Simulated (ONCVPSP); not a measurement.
# Pseudopotential generation for Ni: ONCV, PBE

Task: generate the file, and judge it by its errors in other configurations, its logarithmic derivatives, its ghosts and its cutoff.

Method: ONCVPSP 4.0.1.1 (patched build), PBE, scalar-relativistic.

## (1) The design

The settings as typed:

```
element                 : nickel (Ni, Z = 28)
type                    : optimised norm-conserving Vanderbilt (ONCV)
frozen core             : [Ne]
valence charge          : 18
reference configuration : 3s2 3p6 3d8 4s2
partial waves           : 3s+4s: rc 1.10 bohr, ncon 4, nbas 7, qcut 8.9 1/bohr, 2 projectors; 3p: rc 1.25 bohr, ncon 3, nbas 7, qcut 12.2 1/bohr, 2 projectors, debl 1.9 Ha; 3d: rc 0.85 bohr, ncon 3, nbas 8, qcut 20.4 1/bohr, 2 projectors, debl 2.9 Ha
local potential         : polynomial inside 0.60 bohr (lpopt 5, dvloc0 0 Ha)
core correction         : Teter function, fcfact 5.5, rcfact 1.6
```

An earlier all-electron run gives the scale for the radii.

All-electron outer shells of the reference configuration (PBE, scalar-relativistic, ld1.x):

```json
{"shell": "2p", "level (eV)": "-844.68", "outermost node (bohr)": "–", "outermost maximum (bohr)": "0.16"}
{"shell": "3s", "level (eV)": "-111.06", "outermost node (bohr)": "0.30", "outermost maximum (bohr)": "0.64"}
{"shell": "3p", "level (eV)": "-71.39", "outermost node (bohr)": "0.27", "outermost maximum (bohr)": "0.65"}
{"shell": "3d", "level (eV)": "-8.87", "outermost node (bohr)": "–", "outermost maximum (bohr)": "0.63"}
{"shell": "4s", "level (eV)": "-5.64", "outermost node (bohr)": "0.92", "outermost maximum (bohr)": "2.24"}
{"shell": "4p", "level (eV)": "-1.22", "outermost node (bohr)": "1.00", "outermost maximum (bohr)": "3.17"}
```

## (2) Generation

The input, Ni.dat:

```
# ATOM AND REFERENCE CONFIGURATION
# atsym  z   nc   nv     iexc    psfile
  Ni 28.00    3    4        4      upf
#
#   n    l    f
    1    0    2.00
    2    0    2.00
    2    1    6.00
    3    0    2.00
    3    1    6.00
    3    2    8.00
    4    0    2.00
#
# PSEUDOPOTENTIAL AND OPTIMIZATION
# lmax
    2
#
#   l,   rc,      ep,       ncon, nbas, qcut
    0    1.10    0.00    4    7    8.90
    1    1.25    0.00    3    7   12.20
    2    0.85    0.00    3    8   20.40
#
# LOCAL POTENTIAL
# lloc, lpopt,  rc(5),   dvloc0
    4    5    0.60    0.00
#
# VANDERBILT-KLEINMAN-BYLANDER PROJECTORs
# l, nproj, debl
    0    2    1.90
    1    2    1.90
    2    2    2.90
#
# MODEL CORE CHARGE
# icmod, fcfact, rcfact
    3    5.50    1.60
#
# LOG DERIVATIVE ANALYSIS
# epsh1, epsh2, depsh
   -6.00    5.00    0.04
#
# OUTPUT GRID
# rlmax, drl
    6.00    0.01
#
# TEST CONFIGURATIONS
# ncnf
    4
# nvcnf
#   n    l    f
    4
    3    0    2.00
    3    1    6.00
    3    2    8.00
    4    0    1.00
#
    4
    3    0    2.00
    3    1    6.00
    3    2    8.00
    4    0    0.00
#
    4
    3    0    2.00
    3    1    6.00
    3    2    7.00
    4    0    0.00
#
    5
    3    0    2.00
    3    1    6.00
    3    2    7.00
    4    0    2.00
    4    1    1.00
#
```

The run is started by

```console
$ oncvpsp.x < Ni.dat > Ni.out
```

Output in Ni.out (without the consistency checks and plot data):

```text
ONCVPSP  (Optimized Norm-Conservinng Vanderbilt PSeudopotential)
scalar-relativistic version 4.0.1.1, modified

#   n    l    f        energy (Ha)
    1    0    2.00    -3.0179302E+02
    2    0    2.00    -3.6081658E+01
    2    1    6.00    -3.1041524E+01
    3    0    2.00    -4.0813551E+00
    3    1    6.00    -2.6234603E+00
    3    2    8.00    -3.2611809E-01
    4    0    2.00    -2.0737762E-01

Reference configufation results
  iterations    31
  all-electron total energy (Ha)   -1.52053716D+03

Begin loop to  construct optimized pseudo wave functions
and semi-local pseudopoentials for all angular momenta

Calculating optimized projector #   1

 for l=   0

    Fraction of norm inside rc  0.897007
    Optimizing pswf for qcut=   8.89 a_B^-1,  ecut=  39.50 Ha
    Residual kinetic energy error=  4.01D-04 Ha

    Energy error per electron        Cutoff
         Ha          eV             Ha
         0.01000     0.27211       26.65
         0.00100     0.02721       35.76
         0.00010     0.00272       87.01
         0.00001     0.00027      111.71

Calculating optimized projector #   2

 for l=   0

    Fraction of norm inside rc  0.029163
    Optimizing pswf for qcut=   8.89 a_B^-1,  ecut=  39.50 Ha
    Residual kinetic energy error=  1.21D-04 Ha

    Energy error per electron        Cutoff
         Ha          eV             Ha
         0.01000     0.27211        9.41
         0.00100     0.02721       30.51
         0.00010     0.00272       40.35
         0.00001     0.00027      101.26

WARNING wellstate: negative energy specified for n= 4 l=  1
WARNING scattering state with energy  0.25000000
WARNING will be used for the first projector

   Wellstate for l =  1  n =  4
     eigenvalue =   0.2500
     asymptotic potential =   0.7500
     half-point radius =  3.1114

Calculating optimized projector #   1

 for l=   1

    Fraction of norm inside rc  0.917299
    Optimizing pswf for qcut=  12.19 a_B^-1,  ecut=  74.35 Ha
    Residual kinetic energy error=  4.64D-09 Ha

    Energy error per electron        Cutoff
         Ha          eV             Ha
         0.01000     0.27211       33.01
         0.00100     0.02721       42.30
         0.00010     0.00272       50.22
         0.00001     0.00027       57.44

Calculating optimized projector #   2

 for l=   1

    Fraction of norm inside rc  0.051053
    Optimizing pswf for qcut=  12.19 a_B^-1,  ecut=  74.35 Ha
    Residual kinetic energy error=  7.50D-10 Ha

    Energy error per electron        Cutoff
         Ha          eV             Ha
         0.01000     0.27211       24.75
         0.00100     0.02721       34.93
         0.00010     0.00272       44.07
         0.00001     0.00027       51.81

   Wellstate for l =  2  n =  5
     eigenvalue =   2.5739
     asymptotic potential =   3.0739
     half-point radius =  3.0459

Calculating optimized projector #   1

 for l=   2

    Fraction of norm inside rc  0.490791
    Optimizing pswf for qcut=  20.39 a_B^-1,  ecut= 207.82 Ha
    Residual kinetic energy error=  4.03D-07 Ha

    Energy error per electron        Cutoff
         Ha          eV             Ha
         0.01000     0.27211      110.65
         0.00100     0.02721      136.59
         0.00010     0.00272      157.98
         0.00001     0.00027      175.70

Calculating optimized projector #   2

 for l=   2

    Fraction of norm inside rc  0.056097
    Optimizing pswf for qcut=  20.39 a_B^-1,  ecut= 207.82 Ha
    Residual kinetic energy error=  1.80D-08 Ha

    Energy error per electron        Cutoff
         Ha          eV             Ha
         0.01000     0.27211       95.43
         0.00100     0.02721      125.73
         0.00010     0.00272      150.50
         0.00001     0.00027      170.68

Construct Vanderbilt / Kleinmman-Bylander projectors

B matrix Hermiticity error, ll=   0
   1   2    4.2451E-04

  Orthonormal projector coefficients  2.6822E+01  3.7696E+00

B matrix Hermiticity error, ll=   1
   1   2    3.3991E-04

  Orthonormal projector coefficients  1.4073E+01  1.6129E+00

B matrix Hermiticity error, ll=   2
   1   2   -3.3441E-04

  Orthonormal projector coefficients -1.2926E+01 -2.7029E+00

Model core correction analysis
  based on d2Exc/dn_idn_j

d2excae - all-electron derivatives

   -4.366262D-02   -4.047965D-02   -2.932659D-02   -1.880464D-03
   -4.047985D-02   -3.883720D-02   -2.894607D-02   -2.235711D-03
   -2.932700D-02   -2.894630D-02   -2.657990D-02   -6.554948D-03
   -1.880311D-03   -2.235406D-03   -6.553522D-03   -3.205955D-02

d2excps - pseudofunction derivatives with no core correction

   -4.709183D-02   -4.116109D-02   -3.245268D-02   -2.200112D-03
   -4.116159D-02   -3.970690D-02   -3.197768D-02   -2.281000D-03
   -3.245353D-02   -3.197786D-02   -2.857050D-02   -6.707683D-03
   -2.199699D-03   -2.280692D-03   -6.706260D-03   -3.208232D-02

rms 2nd derivative error    1.863993E-03

rmatch, rhocmatch    0.3603   75.4124

Teter function model core charge with specified parameters

d2excps - pseudofunction derivatives with core correction

   -3.724571D-02   -3.640764D-02   -2.842353D-02   -1.559774D-03
   -3.640763D-02   -3.639002D-02   -2.885969D-02   -1.973006D-03
   -2.842371D-02   -2.885987D-02   -2.560434D-02   -6.454453D-03
   -1.559597D-03   -1.972690D-03   -6.453024D-03   -3.204145D-02

rms 2nd derivative error    2.281611E-03

Pseudoatom total energy -170.929596

Diagnostic tests using Vanderbilt-Kleinman-Bylander pseudopotentials
  1 or more projectors used as specified by nproj input data

   l    rcore       rmatch      e in        delta e   norm test  slope test

   0   1.1027788   1.1362616  -4.0813551  -0.0000022   1.0002091   1.0002082
   0   1.1027788   1.1362616  -0.2073776   0.0000085   1.0000740   1.0000637

   1   1.2503915   1.2883561  -2.6234603   0.0000028   1.0001782   1.0001867
   1   1.2503915   1.2883561   0.2500000   0.0000537   1.0003320   1.0003320

   2   0.8526587   0.8785473  -0.3261181   0.0000002   1.0001357   1.0000930
   2   0.8526587   0.8785473   2.5738819  -0.0000627   1.0004597   1.0004597

 Testing for bound ghosts
   n   l    E NL Schr. Eq   E Basis Diag.   E Cutoff

   1   0       -4.081357       -4.081336    155.78
   2   0       -0.207369        0.079355    155.78

   2   1       -2.623458       -2.623436    143.07

   3   2       -0.326118       -0.278524    472.94

 Testing for highly-localized positive-energy ghosts
       l    <radius>/rc     E Basis Diag.   E Cutoff

       0        0.699575       13.448968    155.78  WARNING - GHOST(+)

Test configuration 0

   n   l     f        eae           eps        diff
   1   0  2.0000 -301.79302479
   2   0  2.0000  -36.08165790
   2   1  6.0000  -31.04152425
   3   0  2.0000   -4.08135507   -4.08135723   -2.16D-06
   3   1  6.0000   -2.62346029   -2.62345754    2.75D-06
   3   2  8.0000   -0.32611809   -0.32611787    2.24D-07
   4   0  2.0000   -0.20737762   -0.20736912    8.50D-06

    Total energies and differences
      AE_ref= -1.52053716D+03  AE_tst= -1.52053716D+03  dif=  0.00D+00
      PS_ref= -1.70929596D+02  PS_tst= -1.70929596D+02  dif=  2.13D-12
      PSP excitation error= -2.13D-12

Test configuration 1

   n   l     f        eae           eps        diff
   1   0  2.0000 -302.12970706
   2   0  2.0000  -36.41105929
   2   1  6.0000  -31.37153017
   3   0  2.0000   -4.41610021   -4.41591221    1.88D-04
   3   1  6.0000   -2.95872329   -2.95857019    1.53D-04
   3   2  8.0000   -0.65871516   -0.65877762   -6.25D-05
   4   0  1.0000   -0.48450941   -0.48447007    3.93D-05

    Total energies and differences
      AE_ref= -1.52053716D+03  AE_tst= -1.52019455D+03  dif=  3.43D-01
      PS_ref= -1.70929596D+02  PS_tst= -1.70586970D+02  dif=  3.43D-01
      PSP excitation error= -1.46D-05

Test configuration 2

   n   l     f        eae           eps        diff
   1   0  2.0000 -302.52322818
   2   0  2.0000  -36.79354193
   2   1  6.0000  -31.75492161
   3   0  2.0000   -4.80484065   -4.80445184    3.89D-04
   3   1  6.0000   -3.34774717   -3.34739302    3.54D-04
   3   2  8.0000   -1.04241554   -1.04258749   -1.72D-04

    Total energies and differences
      AE_ref= -1.52053716D+03  AE_tst= -1.51955692D+03  dif=  9.80D-01
      PS_ref= -1.70929596D+02  PS_tst= -1.69949343D+02  dif=  9.80D-01
      PSP excitation error= -1.02D-05

Test configuration 3

   n   l     f        eae           eps        diff
   1   0  2.0000 -303.27509033
   2   0  2.0000  -37.56643301
   2   1  6.0000  -32.52586860
   3   0  2.0000   -5.53382286   -5.53519740   -1.37D-03
   3   1  6.0000   -4.06840434   -4.06876656   -3.62D-04
   3   2  7.0000   -1.72953876   -1.72957796   -3.92D-05

    Total energies and differences
      AE_ref= -1.52053716D+03  AE_tst= -1.51818005D+03  dif=  2.36D+00
      PS_ref= -1.70929596D+02  PS_tst= -1.68572251D+02  dif=  2.36D+00
      PSP excitation error= -2.30D-04

Test configuration 4

   n   l     f        eae           eps        diff
   1   0  2.0000 -302.10576411
   2   0  2.0000  -36.42177835
   2   1  6.0000  -31.37902253
   3   0  2.0000   -4.38657161   -4.38781459   -1.24D-03
   3   1  6.0000   -2.92183820   -2.92239027   -5.52D-04
   3   2  7.0000   -0.59568835   -0.59527564    4.13D-04
   4   0  2.0000   -0.29677667   -0.29682973   -5.31D-05
   4   1  1.0000   -0.09620227   -0.09620238   -1.07D-07

    Total energies and differences
      AE_ref= -1.52053716D+03  AE_tst= -1.52014964D+03  dif=  3.88D-01
      PS_ref= -1.70929596D+02  PS_tst= -1.70542219D+02  dif=  3.87D-01
      PSP excitation error=  1.47D-04
```

Run time: 3.9 s. Hardware: 1 thread of Neoverse-V2, shared host.

The projector energies used in the p channel were -2.623, 0.250 Ha; the program set a typed value aside.

All-electron and pseudo partial waves u(r) = r·R(r), from the program's wave files:

| r (bohr) | 3d AE | 3d PS | 3s AE | 3s PS |
| --- | --- | --- | --- | --- |
| 0.062 | 0.0307 | 0.0097 | 0.1047 | 0.1531 |
| 0.125 | 0.1515 | 0.0720 | -0.5598 | 0.3089 |
| 0.188 | 0.3255 | 0.2105 | -0.6673 | 0.4641 |
| 0.250 | 0.5033 | 0.4044 | -0.3631 | 0.6139 |
| 0.312 | 0.6603 | 0.6122 | 0.0898 | 0.7566 |
| 0.375 | 0.7873 | 0.7921 | 0.5334 | 0.8893 |
| 0.438 | 0.8796 | 0.9143 | 0.8839 | 1.0039 |
| 0.500 | 0.9388 | 0.9770 | 1.1172 | 1.0938 |
| 0.562 | 0.9711 | 0.9982 | 1.2488 | 1.1571 |
| 0.625 | 0.9818 | 0.9953 | 1.2977 | 1.1912 |
| 0.688 | 0.9755 | 0.9800 | 1.2837 | 1.1936 |
| 0.750 | 0.9573 | 0.9581 | 1.2280 | 1.1658 |
| 0.812 | 0.9308 | 0.9307 | 1.1466 | 1.1114 |
| 0.875 | 0.8982 | 0.8981 | 1.0495 | 1.0339 |
| 0.938 | 0.8621 | 0.8620 | 0.9468 | 0.9419 |
| 1.000 | 0.8247 | 0.8246 | 0.8460 | 0.8450 |
| 1.062 | 0.7865 | 0.7864 | 0.7493 | 0.7491 |
| 1.125 | 0.7479 | 0.7478 | 0.6575 | 0.6574 |
| 1.188 | 0.7098 | 0.7097 | 0.5735 | 0.5734 |
| 1.250 | 0.6734 | 0.6733 | 0.4988 | 0.4987 |
| 1.312 | 0.6383 | 0.6382 | 0.4321 | 0.4320 |
| 1.375 | 0.6040 | 0.6039 | 0.3721 | 0.3720 |
| 1.438 | 0.5713 | 0.5713 | 0.3195 | 0.3194 |
| 1.500 | 0.5407 | 0.5406 | 0.2743 | 0.2742 |
| 1.562 | 0.5116 | 0.5115 | 0.2350 | 0.2349 |
| 1.625 | 0.4836 | 0.4835 | 0.2004 | 0.2003 |

Densities times 4π (e/bohr³); a dash where the program caps the true core:

| r (bohr) | pseudo valence | true core | model core |
| --- | --- | --- | --- |
| 0.062 | 14.77 | – | 399.8 |
| 0.188 | 35.18 | – | 295.3 |
| 0.312 | 67.3 | 165.6 | 159.7 |
| 0.438 | 74.81 | 20.47 | 59.22 |
| 0.562 | 59.59 | 2.407 | 14.17 |
| 0.688 | 40.54 | 0.2648 | 1.642 |
| 0.812 | 25.48 | 0.02984 | 0.03399 |
| 0.938 | 15.03 | 0.003272 | 0.008155 |
| 1.062 | 8.78 | 0.0003777 | 0.002407 |
| 1.188 | 5.166 | 4.247e-05 | 0.0001285 |
| 1.312 | 3.17 | 4.976e-06 | 0.0002908 |
| 1.438 | 2.019 | 5.633e-07 | 1.05e-06 |
| 1.562 | 1.358 | 1e-07 | 4.1e-05 |

## (3) The configuration tests of the same run

Energies count from the reference configuration 3s2 3p6 3d8 4s2; the error is all-electron less pseudo.

```csv
valence configuration,charge,ΔE all-electron (eV),error AE − PS (meV)
3s2 3p6 3d8 4s1,+1,9.323,-0.4
3s2 3p6 3d8 4s0,+2,26.674,-0.3
3s2 3p6 3d7 4s0,+3,64.140,-6.3
3s2 3p6 3d7 4s2 4p1,0,10.545,+4.0
```

## (4) Logarithmic derivatives

Taken from the files of the generation run. The phase is arctan(r·R′/R) of the radial function R, unwrapped, with energies in Ha. A pole is an energy at which the radial function vanishes at the test radius. The pseudo phase is shifted by a multiple of π to meet the all-electron one at the reference energy. Levels narrower than the energy grid can be missing from the poles. The last column is the largest difference on the grid between −0.5 and +0.5 Ha.

| channel | radius (bohr) | reference (Ha) | poles AE | poles PS | window around the reference with phases within 0.05 rad (Ha) | largest difference near zero (rad) |
| --- | --- | --- | --- | --- | --- | --- |
| s | 1.12 | -0.21 | -2.71 | -2.71 | the whole range | 0.000 |
| p | 1.27 | -2.62 | -1.84 | -1.84 | the whole range | 0.000 |
| d | 0.86 | -0.33 | 3.67 | 3.67 | the whole range | 0.000 |

Phases (rad) along the scan:

| E (Ha) | p AE | p PS | d AE | d PS |
| --- | --- | --- | --- | --- |
| -5.96 | 1.173 | 1.173 | 0.980 | 0.980 |
| -5.40 | 1.112 | 1.112 | 0.919 | 0.919 |
| -4.84 | 1.014 | 1.014 | 0.842 | 0.842 |
| -4.28 | 0.821 | 0.821 | 0.739 | 0.739 |
| -3.72 | 0.324 | 0.324 | 0.600 | 0.600 |
| -3.16 | -0.713 | -0.713 | 0.409 | 0.409 |
| -2.60 | -1.295 | -1.295 | 0.154 | 0.154 |
| -2.04 | -1.521 | -1.521 | -0.160 | -0.160 |
| -1.48 | -1.643 | -1.643 | -0.484 | -0.484 |
| -0.92 | -1.731 | -1.731 | -0.763 | -0.763 |
| -0.36 | -1.807 | -1.807 | -0.976 | -0.976 |
| 0.20 | -1.886 | -1.886 | -1.133 | -1.133 |
| 0.76 | -1.980 | -1.980 | -1.250 | -1.250 |
| 1.32 | -2.106 | -2.106 | -1.340 | -1.340 |
| 1.88 | -2.295 | -2.295 | -1.411 | -1.411 |
| 2.44 | -2.600 | -2.600 | -1.469 | -1.469 |
| 3.00 | -3.067 | -3.067 | -1.519 | -1.519 |
| 3.56 | -3.579 | -3.580 | -1.563 | -1.563 |
| 4.12 | -3.948 | -3.949 | -1.603 | -1.603 |
| 4.68 | -4.172 | -4.173 | -1.640 | -1.640 |

## (5) Plane-wave cutoff and ghosts

From the same output: the cutoffs (Ha) at which the residual kinetic energy of the hardest occupied pseudo-wave falls to 1 and 0.1 mHa per electron are 137 Ha and 158 Ha.

The program's own ghost test: no bound ghost flagged; GHOST(+) flagged for s at 366.0 eV.

Cutoff (Ha) at which the first wave of each channel reaches a given error (Ha per electron):

| error | s | p | d |
| --- | --- | --- | --- |
| 1.0e-02 | 26.6 | 33.0 | 110.7 |
| 3.2e-03 | 31.6 | 37.8 | 124.2 |
| 1.0e-03 | 35.8 | 42.3 | 136.6 |
| 3.2e-04 | 42.1 | 46.5 | 147.8 |
| 1.0e-04 | 87.0 | 50.2 | 158.0 |
| 3.2e-05 | 100.7 | 54.1 | 167.6 |
| 1.0e-05 | 111.7 | 57.4 | 175.7 |

## (6) Results

| quantity | value |
| --- | --- |
| cutoffs for 1 and 0.1 mHa per electron, occupied waves | 137 Ha and 158 Ha |
| bound ghosts | none found |
| GHOST(+) flags | s at 366 eV |
| largest test error (AE − PS) | -6.3 meV, for 3s2 3p6 3d7 4s0 |
| largest phase difference near zero energy, channels read | 0.000 rad |
| rms error of d²Exc/dn², without and with the model core | 1.86 and 2.28 mHa |
| projector energies reset by the program | p: -2.623, 0.250 Ha |

What this shows: By total energies transferability is good: the largest error is 6.3 meV on 64.1 eV, for 3s2 3p6 3d7 4s0. The potential is very hard: the looser tolerance needs 137 Ha. At the looser tolerance the 3d wave is the slowest; 3p needs 42 Ha. No bound ghost shows below the valence levels. Near zero energy the phases of the channels with partial waves agree within 0.001 rad. The program also flags highly localised states, GHOST(+) (s). These are tests on the free atom; a crystal test is still owed.
